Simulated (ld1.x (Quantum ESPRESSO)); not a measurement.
# Tantalum: generating and testing an ultrasoft potential

Task: generate the file, and judge it by its errors in other configurations, its logarithmic derivatives, its ghosts and its cutoff.

The numbers are computed with ld1.x (Quantum ESPRESSO) 7.5 (PBEsol, scalar-relativistic, spin-unpolarised reference atom).

**1. Settings**

Typed settings, in words:

```
element                 : tantalum (Ta, Z = 73)
type                    : ultrasoft
frozen core             : [Kr] 4d10
valence charge          : 27
reference configuration : 4f14 5s2 5p6 5d4 6s1 6p0
partial waves           : 5s (bound): rcut 1.40, rcutus 1.50 bohr; 6s (bound): rcut 1.40, rcutus 1.50 bohr; 5p (bound): rcut 1.75, rcutus 2.15 bohr; 6p (bound, empty): rcut 1.75, rcutus 2.15 bohr; 5d (bound): rcut 2.15, rcutus 2.90 bohr; 5d channel at 1.7 Ry: rcut 2.15, rcutus 2.90 bohr; 4f (bound): rcut 0.70, rcutus 0.95 bohr; 4f channel at -0.05 Ry: rcut 0.70, rcutus 0.95 bohr
local potential         : all-electron potential smoothed inside 2.55 bohr (lloc = -2)
core correction         : not asked for
augmentation charge     : built from norm-conserving waves at rcut, not smoothed further
```

An earlier all-electron run gives the scale for the radii.

All-electron outer shells of the reference configuration (PBEsol, scalar-relativistic, ld1.x):

```json
{"shell": "4p", "level (eV)": "-398.85", "outermost node (bohr)": "0.24", "outermost maximum (bohr)": "0.45"}
{"shell": "4d", "level (eV)": "-220.33", "outermost node (bohr)": "0.22", "outermost maximum (bohr)": "0.46"}
{"shell": "5s", "level (eV)": "-71.34", "outermost node (bohr)": "0.54", "outermost maximum (bohr)": "0.98"}
{"shell": "5p", "level (eV)": "-37.85", "outermost node (bohr)": "0.58", "outermost maximum (bohr)": "1.13"}
{"shell": "4f", "level (eV)": "-23.03", "outermost node (bohr)": "–", "outermost maximum (bohr)": "0.44"}
{"shell": "6s", "level (eV)": "-4.99", "outermost node (bohr)": "1.33", "outermost maximum (bohr)": "2.81"}
{"shell": "5d", "level (eV)": "-2.66", "outermost node (bohr)": "0.65", "outermost maximum (bohr)": "1.62"}
{"shell": "6p", "level (eV)": "-1.18", "outermost node (bohr)": "1.61", "outermost maximum (bohr)": "4.04"}
```

**2. The generation run**

Ta.in

```
 &input
   title='Ta', zed=73., rel=1, dft='PBESOL', iswitch=3,
   config='[Xe] 4f14 5d4 6s1 6p0',
   nld=4, rlderiv=3.15, eminld=-7.0, emaxld=5.0, deld=0.02
 /
 &inputp
   pseudotype=3, tm=.true., lloc=-2, rcloc=2.55,
   nlcc=.false.,
   file_pseudopw='Ta.UPF', file_wfcaegen='ae.wfc', file_wfcncgen='nc.wfc', file_beta='beta', file_chi='chi', file_wfcusgen='us.wfc'
 /
8
5S  1  0   2.00   0.00  1.40  1.50  0.0
6S  2  0   1.00   0.00  1.40  1.50  0.0
5P  2  1   6.00   0.00  1.75  2.15  0.0
6P  3  1   0.00   0.00  1.75  2.15  0.0
5D  3  2   4.00   0.00  2.15  2.90  0.0
5D  3  2   0.00   1.70  2.15  2.90  0.0
4F  4  3  14.00   0.00  0.70  0.95  0.0
4F  4  3   0.00  -0.05  0.70  0.95  0.0
 &test
   configts(1)='4f14 5s2 5p6 5d4 6s1 6p0'
 /
```

Launch:

```bash
$ ld1.x < Ta.in > Ta.out
```

What the program wrote to Ta.out (without the banner and most projector matrices):

```text
     Program LD1 v.7.5
     --------------------------- All-electron run ----------------------------

     Ta
     scalar relativistic calculation

     atomic number is 73.00
     dft =PBESOL   lsd =0 sic =0 latt =0  beta=0.20 tr2=1.0E-14
     Exchange-correlation= PBESOL
                           (   1   4  10   8   0   0   0)
     mesh =1273 r(mesh) = 100.43799 a.u. xmin = -7.00 dx = 0.01250
     1 Ry =  13.60569312 eV, c = 137.03599908

     n l     nl                  e(Ry)          e(Ha)          e(eV)
     1 0     1S 1( 2.00)     -4949.7870     -2474.8935    -67345.2832
     2 0     2S 1( 2.00)      -850.3390      -425.1695    -11569.4520
     2 1     2P 1( 6.00)      -745.2084      -372.6042    -10139.0768
     3 0     3S 1( 2.00)      -194.6861       -97.3431     -2648.8396
     3 1     3P 1( 6.00)      -163.4236       -81.7118     -2223.4914
     4 0     4S 1( 2.00)       -39.5707       -19.7853      -538.3863
     4 1     4P 1( 6.00)       -29.3152       -14.6576      -398.8537
     3 2     3D 1(10.00)      -126.9440       -63.4720     -1727.1611
     5 0     5S 1( 2.00)        -5.2433        -2.6217       -71.3394
     5 1     5P 1( 6.00)        -2.7818        -1.3909       -37.8482
     4 2     4D 1(10.00)       -16.1940        -8.0970      -220.3311
     4 3     4F 1(14.00)        -1.6927        -0.8464       -23.0310
     5 2     5D 1( 4.00)        -0.1958        -0.0979        -2.6646
     6 0     6S 1( 1.00)        -0.3667        -0.1834        -4.9894
     6 1     6P 1( 0.00)        -0.0869        -0.0434        -1.1818

     final scf error:  7.6E-15 reached in  26 iterations

     Etot =  -31199.668077 Ry,  -15599.834039 Ha, -424493.109396 eV

     Ekin =   34282.890689 Ry,   17141.445344 Ha,  466442.490081 eV
     Encl =  -77078.206287 Ry,  -38539.103144 Ha,-1048702.421217 eV
     Eh   =   12216.672303 Ry,    6108.336151 Ha,  166216.294339 eV
     Exc  =    -621.024781 Ry,    -310.512391 Ha,   -8449.472599 eV

     normalization and overlap integrals

     s(1S/1S) =  1.000000  <r> =   0.0187  <r2> =    0.0005  r(max) =   0.0116
     s(2S/2S) =  1.000000  <r> =   0.0790  <r2> =    0.0074  r(max) =   0.0670
     s(2P/2P) =  1.000000  <r> =   0.0706  <r2> =    0.0061  r(max) =   0.0549
     s(3S/3S) =  1.000000  <r> =   0.2049  <r2> =    0.0480  r(max) =   0.1891
     s(3P/3P) =  1.000000  <r> =   0.2049  <r2> =    0.0487  r(max) =   0.1868
     s(4S/4S) =  1.000000  <r> =   0.4588  <r2> =    0.2377  r(max) =   0.4315
     s(4P/4P) =  1.000000  <r> =   0.4878  <r2> =    0.2708  r(max) =   0.4480
     s(3D/3D) =  1.000000  <r> =   0.1857  <r2> =    0.0404  r(max) =   0.1510
     s(5S/5S) =  1.000000  <r> =   1.1016  <r2> =    1.3656  r(max) =   0.9847
     s(5P/5P) =  1.000000  <r> =   1.2996  <r2> =    1.9217  r(max) =   1.1298
     s(4D/4D) =  1.000000  <r> =   0.5232  <r2> =    0.3174  r(max) =   0.4593
     s(4F/4F) =  1.000000  <r> =   0.6402  <r2> =    0.5231  r(max) =   0.4424
     s(5D/5D) =  1.000000  <r> =   2.3947  <r2> =    7.2410  r(max) =   1.6234
     s(6S/6S) =  1.000000  <r> =   3.3807  <r2> =   13.0832  r(max) =   2.8138
     s(6P/6P) =  1.000000  <r> =   5.2007  <r2> =   31.9282  r(max) =   4.0432

     ------------------------ End of All-electron run ------------------------

     --------------------- Generating US pseudopotential ---------------------

      Generating local potential from pseudized AE potential:
      Matching radius rcloc =   2.5500
      Enforcing V''(0)=0 (lloc=-2)

      Local pseudo, rcloc= 2.546 Estimated cut-off energy=     5.03 Ry

      Wfc   5S  rcut= 1.397  Using Troullier-Martins method
      Wfc-us  5S rcutus= 1.506  Estimated cut-off energy=    23.26 Ry

      Wfc   6S  rcut= 1.397  Using Troullier-Martins method
      Wfc-us  6S rcutus= 1.506  Estimated cut-off energy=    43.22 Ry

      Wfc   5P  rcut= 1.750  Using Troullier-Martins method
      Wfc-us  5P rcutus= 2.137  Estimated cut-off energy=    18.82 Ry

      Wfc   6P  rcut= 1.750  Using Troullier-Martins method
      Wfc-us  6P rcutus= 2.137  Estimated cut-off energy=    34.97 Ry

      Wfc   5D  rcut= 2.137  Using Troullier-Martins method
      Wfc-us  5D rcutus= 2.885  Estimated cut-off energy=    13.90 Ry

      Wfc   5D  rcut= 2.137  Using Troullier-Martins method
      Wfc-us  5D rcutus= 2.885  Estimated cut-off energy=    12.19 Ry

      Wfc   4F  rcut= 0.694  Using Troullier-Martins method
      Wfc-us  4F rcutus= 0.960  Estimated cut-off energy=   172.69 Ry

      Wfc   4F  rcut= 0.694  Using Troullier-Martins method
      Wfc-us  4F rcutus= 0.960  Estimated cut-off energy=   197.31 Ry

     ------------------- End of pseudopotential generation -------------------

     [... the all-electron block is printed once more ...]


     Computing logarithmic derivative in   3.16866

       Warning: n=4, l=3 expected 0 nodes, found 1
       Setting wfc to zero for this iteration
       (This warning will only be printed once per wavefunction)

       Warning: n=1, l=0 expected 0 nodes, found 1
       Setting wfc to zero for this iteration
       (This warning will only be printed once per wavefunction)

     Computing logarithmic derivative in   3.16866
     Computing the partial wave expansion
     R is outside the sphere for l=    0 j= 0.00
     R is outside the sphere for l=    0 j= 0.00
     R is outside the sphere for l=    1 j= 0.00
     R is outside the sphere for l=    1 j= 0.00
     R is outside the sphere for l=    2 j= 0.00
     R is outside the sphere for l=    2 j= 0.00
     R is outside the sphere for l=    3 j= 0.00
     R is outside the sphere for l=    3 j= 0.00

     ---------------------- Testing the pseudopotential ----------------------

     Ta
     scalar relativistic calculation

     atomic number is 73.00   valence charge is 27.00
     dft =PBESOL   lsd =0 sic =0 latt =0  beta=0.20 tr2=1.0E-14
     mesh =1273 r(mesh) = 100.43799 xmin = -7.00 dx = 0.01250

     n l     nl             e AE (Ry)        e PS (Ry)    De AE-PS (Ry)
     4 3     4F   1(14.00)       -1.69275       -1.76806        0.07532  !
     1 0     5S   1( 2.00)       -5.24335       -5.29658        0.05323  !
     2 1     5P   1( 6.00)       -2.78179       -2.83258        0.05079  !
     3 2     5D   1( 4.00)       -0.19584       -0.23392        0.03808  !
     2 0     6S   1( 1.00)       -0.36671       -0.28269       -0.08403  !
     3 1     6P   1( 0.00)       -0.08686       -0.07291       -0.01396  !

     eps = 7.6E-15  iter = 40

     Etot =  -31199.668077 Ry,  -15599.834039 Ha, -424493.109396 eV
     Etotps =  -670.668697 Ry,    -335.334348 Ha,   -9124.912476 eV

     Ekin =     228.119668 Ry,     114.059834 Ha,    3103.726205 eV
     Encl =   -1267.490690 Ry,    -633.745345 Ha,  -17245.089368 eV
     Ehrt =     633.919960 Ry,     316.959980 Ha,    8624.920441 eV
     Ecxc =     -53.737724 Ry,     -26.868862 Ha,    -731.138982 eV
     Epseu=    -211.479911 Ry,    -105.739956 Ha,   -2877.330773 eV

     ---------------------- End of pseudopotential test ----------------------
```

It took 5.5 s on 1 thread of Neoverse-V2, shared host. (Generation and the later configuration tests together.)

All-electron and pseudo partial waves u(r) = r·R(r), from the program's wave files:

| r (bohr) | 5d AE | 5d PS | 6s AE | 6s PS |
| --- | --- | --- | --- | --- |
| 0.145 | 0.1659 | 0.0010 | -0.1192 | -0.1561 |
| 0.290 | -0.1845 | 0.0075 | 0.1208 | -0.2889 |
| 0.435 | -0.2750 | 0.0243 | 0.1298 | -0.3799 |
| 0.580 | -0.1094 | 0.0546 | -0.0752 | -0.4192 |
| 0.725 | 0.1189 | 0.0996 | -0.2350 | -0.4062 |
| 0.870 | 0.3203 | 0.1583 | -0.2824 | -0.3479 |
| 1.015 | 0.4711 | 0.2277 | -0.2383 | -0.2556 |
| 1.160 | 0.5729 | 0.3031 | -0.1402 | -0.1419 |
| 1.305 | 0.6346 | 0.3789 | -0.0187 | -0.0182 |
| 1.450 | 0.6664 | 0.4492 | 0.1058 | 0.1058 |
| 1.595 | 0.6766 | 0.5090 | 0.2213 | 0.2213 |
| 1.740 | 0.6720 | 0.5544 | 0.3222 | 0.3222 |
| 1.885 | 0.6575 | 0.5834 | 0.4064 | 0.4064 |
| 2.030 | 0.6367 | 0.5957 | 0.4737 | 0.4737 |
| 2.175 | 0.6120 | 0.5930 | 0.5255 | 0.5255 |
| 2.320 | 0.5852 | 0.5786 | 0.5634 | 0.5634 |
| 2.465 | 0.5574 | 0.5562 | 0.5892 | 0.5892 |
| 2.610 | 0.5295 | 0.5296 | 0.6047 | 0.6047 |
| 2.755 | 0.5018 | 0.5018 | 0.6115 | 0.6115 |
| 2.900 | 0.4747 | 0.4747 | 0.6110 | 0.6110 |
| 3.045 | 0.4484 | 0.4484 | 0.6047 | 0.6047 |
| 3.190 | 0.4231 | 0.4231 | 0.5935 | 0.5935 |
| 3.335 | 0.3988 | 0.3988 | 0.5785 | 0.5785 |
| 3.480 | 0.3755 | 0.3755 | 0.5605 | 0.5605 |
| 3.625 | 0.3532 | 0.3532 | 0.5403 | 0.5403 |
| 3.770 | 0.3320 | 0.3320 | 0.5184 | 0.5184 |

[end of part 1 of 2]
